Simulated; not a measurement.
# ZnSnN2 (wurtzite-type ZnSnN2, cations shuffled on the ordered cell's sites): levels of theory, part 2 of 2

Aim: for ZnSnN2 (wurtzite-type ZnSnN2, cations shuffled on the ordered cell's sites), compare levels of theory; the runs are relaxing cell and atoms and single point.

DFT PBEsol, scalar-relativistic, plane waves, PAW, and further levels as typed in the inputs. Earlier steps stand in the parts before.

### Step 3. Single point: PBE, mesh 3×5×6

It takes the final geometry of step 2.

Contents of input.yaml:

```yaml
crystal:
  lattice:
    - [11.6499964593, -0.0250448933, 0.0]
    - [-0.0144115946, 6.7125850167, 0.0]
    - [0.0, 0.0, 5.4642460793]
  atoms:
    - { symbol: Zn, position: [0.2920830992, 0.876273753, 0.9986019544] }
    - { symbol: Zn, position: [0.4579164784, 0.3737284728, 0.4986014638] }
    - { symbol: Zn, position: [0.2079164558, 0.6237301178, 0.4986009909] }
    - { symbol: Zn, position: [0.0420830969, 0.1262720188, 0.9986012699] }
    - { symbol: Zn, position: [0.7079169008, 0.123726247, 0.4986019544] }
    - { symbol: Zn, position: [0.5420835216, 0.6262715272, 0.9986014638] }
    - { symbol: Zn, position: [0.7920835442, 0.3762698822, 0.9986009909] }
    - { symbol: Zn, position: [0.9579169031, 0.8737279812, 0.4986012699] }
    - { symbol: Sn, position: [0.2068096734, 0.1204924527, 0.4999011495] }
    - { symbol: Sn, position: [0.0431910881, 0.6295098477, 0.9999013835] }
    - { symbol: Sn, position: [0.2931909598, 0.3795118918, 0.9999012274] }
    - { symbol: Sn, position: [0.4568098311, 0.8704903023, 0.4999011756] }
    - { symbol: Sn, position: [0.7931903266, 0.8795075473, 0.9999011495] }
    - { symbol: Sn, position: [0.9568089119, 0.3704901523, 0.4999013835] }
    - { symbol: Sn, position: [0.7068090402, 0.6204881082, 0.4999012274] }
    - { symbol: Sn, position: [0.5431901689, 0.1295096977, 0.9999011756] }
    - { symbol: "N", position: [0.2917907958, 0.3754116282, 0.3798628175] }
    - { symbol: "N", position: [0.2102083915, 0.630448149, 0.87163477] }
    - { symbol: "N", position: [0.4582092102, 0.8745901251, 0.8798635551] }
    - { symbol: "N", position: [0.0397919356, 0.1195535228, 0.371635283] }
    - { symbol: "N", position: [0.2897922806, 0.8695548525, 0.3716353995] }
    - { symbol: "N", position: [0.2082093634, 0.1245929908, 0.8798637962] }
    - { symbol: "N", position: [0.4602080223, 0.3804468674, 0.8716345457] }
    - { symbol: "N", position: [0.041790648, 0.6254087037, 0.379863258] }
    - { symbol: "N", position: [0.7897916085, 0.369551851, 0.37163477] }
    - { symbol: "N", position: [0.7082092042, 0.6245883718, 0.8798628175] }
    - { symbol: "N", position: [0.9602080644, 0.8804464772, 0.871635283] }
    - { symbol: "N", position: [0.5417907898, 0.1254098749, 0.3798635551] }
    - { symbol: "N", position: [0.7917906366, 0.8754070092, 0.3798637962] }
    - { symbol: "N", position: [0.7102077194, 0.1304451475, 0.8716353995] }
    - { symbol: "N", position: [0.958209352, 0.3745912963, 0.879863258] }
    - { symbol: "N", position: [0.5397919777, 0.6195531326, 0.3716345457] }
scf:
  occupations: { method: gaussian, width: 0.05 }
output:
  forces: false
  stress: false
  eigenvalues: true
kpoints:
  mp_grid: { grid: [3, 5, 6] }
hamiltonian:
  xc: pbe
```

On the command line:

```console
dft run input.yaml --threads 8 --pin off --max-ram 32768MiB --backend cpu --events-out ev --progress --plain --runs-dir out
```

Standard output, shortened:

```text
Warning: the atoms were moved onto the symmetric positions of the space group found under crystal.symmetry.tolerance 1.0e-5 (fractional; no operation is sought that the atoms, as they stand in a round, miss by more than twice it, and no atom is moved by as much as it), and the run uses [...]
Warning: RAYON_NUM_THREADS=8 ignored (pool sized by the plan → 8); use --threads N
[...]
Pseudopotentials: kind: paw
Pseudopotential: Zn, paw, valence charge 12, recommended cutoff 420 eV (normal), Zn.paw
Pseudopotential: Sn, paw, valence charge 14, recommended cutoff 420 eV (normal), Sn.paw
Pseudopotential: N, paw, valence charge 5, recommended cutoff 420 eV (normal), N.paw
Functional definition: PBE
[...]
Crystal: 32 atoms, lattice volume = 427.311 Å³
Basis set: ecut = 420 eV, 8351 PW (Γ)
Bands: 176, of which v1, the nominal top of the filled ones, is band 144 counted from 1 (143 counted from 0)
Symmetry: 8 space group operations
Space group: P21 (ITA 4), of the structure as read, at distance tolerance 7.5e-5 Å
k-points: 32 of 90 (time reversal used)
[...]
SCF iter   1: F=—  HF=-80887.645020 eV  |F-HF|=—  |Δ(HF+E_count)|=         —  Δρ=1.51e-3  dr2=7.33e-3  ethr=1.77e-3  ⟨swp⟩=6.0  Hψ=24197  notcnv=0  defer=266
[...]
SCF iter   7: F=-80887.650335 eV  HF=-80887.650335 eV  |F-HF|=2.28e-8  |Δ(HF+E_count)|=   4.93e-7  Δρ=2.57e-6  dr2=3.24e-8  ethr=3.47e-11  ⟨swp⟩=8.0  Hψ=19510  notcnv=0
[...]
SCF converged after 7 iterations
Free energy (F): -80887.650335 eV
[...]
E sigma→0 (E₀):  -80887.650310 eV
Entropy (-TS):   -0.000050 eV (-0.002 meV/atom)
Fermi energy:    10.095006 eV
[...]
--- Band table (eV; the first three rows and the last of 32) ---
[...]
```

It took 25 s on 8 threads of Intel Xeon 6975P-C (Granite Rapids), shared host; peak memory 3.8 GiB.

### Step 4. Single point: HSE06, mesh 2×2×2

It takes the final geometry of step 2.

input.yaml, as its differences from that of step 3:

```diff
@@ -39,3 +39,3 @@
 scf:
-  occupations: { method: gaussian, width: 0.05 }
+  occupations: { method: gaussian, width: 0.02 }
 output:
@@ -44,5 +44,8 @@
   eigenvalues: true
+  eigenstates:
+    kpoints: [[0, 0, 0], [0.1, 0.0, 0.0], [0.0, 0.1, 0.0], [0.0, 0.0, 0.1]]
+    e_range: [-2, 4]
 kpoints:
-  mp_grid: { grid: [3, 5, 6] }
+  mp_grid: { grid: [2, 2, 2] }
 hamiltonian:
-  xc: pbe
+  xc: hse06
```

On the command line:

```console
dft run input.yaml --threads 8 --pin off --max-ram 32768MiB --backend cpu --events-out ev --progress --plain --runs-dir out
```

Standard output, shortened:

```text
Warning: the atoms were moved onto the symmetric positions of the space group found under crystal.symmetry.tolerance 1.0e-5 (fractional; no operation is sought that the atoms, as they stand in a round, miss by more than twice it, and no atom is moved by as much as it), and the run uses [...]
Warning: RAYON_NUM_THREADS=8 ignored (pool sized by the plan → 8); use --threads N
[...]
[... 4 set-up lines as earlier in the session ...]
Functional definition: HSE06
[...]
Crystal: 32 atoms, lattice volume = 427.311 Å³
Basis set: ecut = 420 eV, 8351 PW (Γ)
Bands: 176, of which v1, the nominal top of the filled ones, is band 144 counted from 1 (143 counted from 0)
[... 2 set-up lines as earlier in the session ...]
k-points: 8
[...]
SCF iter   1: F=—  HF=-80887.489866 eV  |F-HF|=—  |Δ(HF+E_count)|=         —  Δρ=2.51e-3  dr2=1.63e-2  ethr=1.77e-3  ⟨swp⟩=10.5  Hψ=6498  notcnv=0
[...]
SCF 1 stopped early in 5 iterations: F = -80887.494051 eV  dr2 = 5.48e-7
[...]
Frozen-core exchange: fock
[...]
SCF 2 stopped early in 7 iterations: F = -80918.942438 eV  dr2 = 1.20e-4
hybrid outer 1: dexx = +1.658e-1 eV, tail = 7.11e-4 eV
[...]
Frozen-core exchange: fock
[...]
SCF iter   5: F=-80918.935733 eV  HF=-80918.935733 eV  |F-HF|=1.43e-8  |Δ(HF+E_count)|=   1.03e-6  Δρ=3.14e-6  dr2=5.17e-8  ethr=1.15e-11  ⟨swp⟩=6.1  Hψ=4922  notcnv=0  defer=6
[...]
hybrid outer 2: dexx = +1.209e-5 eV, tail = 3.23e-7 eV, Δε = 4.26e-3 eV (about 1.23e-4 eV left of the loop's levels)
NSCF: frozen V_eff on 4 k-points
hybrid SCF converged: 2 outer / 12 inner (+5 warm-up), last move |dexx| = 1.21e-5 eV, tail = 3.23e-7 eV
Stability not checked: this state was not tested for a lower state beside it, because the functional holds exact exchange (a hybrid, or Hartree-Fock), whose exchange loop this test does not read (fock_operator; see scf.lower_state_search)
Free energy (F): -80918.935730 eV
Frozen-core exchange: fock
[...]
E sigma→0 (E₀):  -80918.935730 eV
Fermi energy:    9.829081 eV
[...]
--- Band table (eV; the first three rows and the last of 8) ---
[...]
```

It took 2.5 min on 8 threads of Intel Xeon 6975P-C (Granite Rapids), shared host; peak memory 8.9 GiB.

### Step 5. The runs side by side

This closing draws on all 2 parts.

```
step   level  k mesh  volume (Å³/atom)  pressure (GPa)  energy (eV)  gap on the mesh (eV)     time
   2  PBEsol   2×3×4             13.35             0.0   -79902.598                  0.11     99 s
   3     PBE   3×5×6             13.35             n/a   -80887.650                  0.16     25 s
   4   HSE06   2×2×2             13.35             n/a   -80918.936                  1.30  2.5 min
```

Totals of different systems or levels have different zeros; only balanced differences at one level mean anything.

```
                           quantity                                                                      value
relaxed cell, step 2 (conventional)  a = 3.368 Å, b = 5.805 Å, c = 5.464 Å, α = 90.00°, β = 90.00°, γ = 90.00°
```

In words: The rows set the runs side by side; convergence of the settings was not tested in this session.
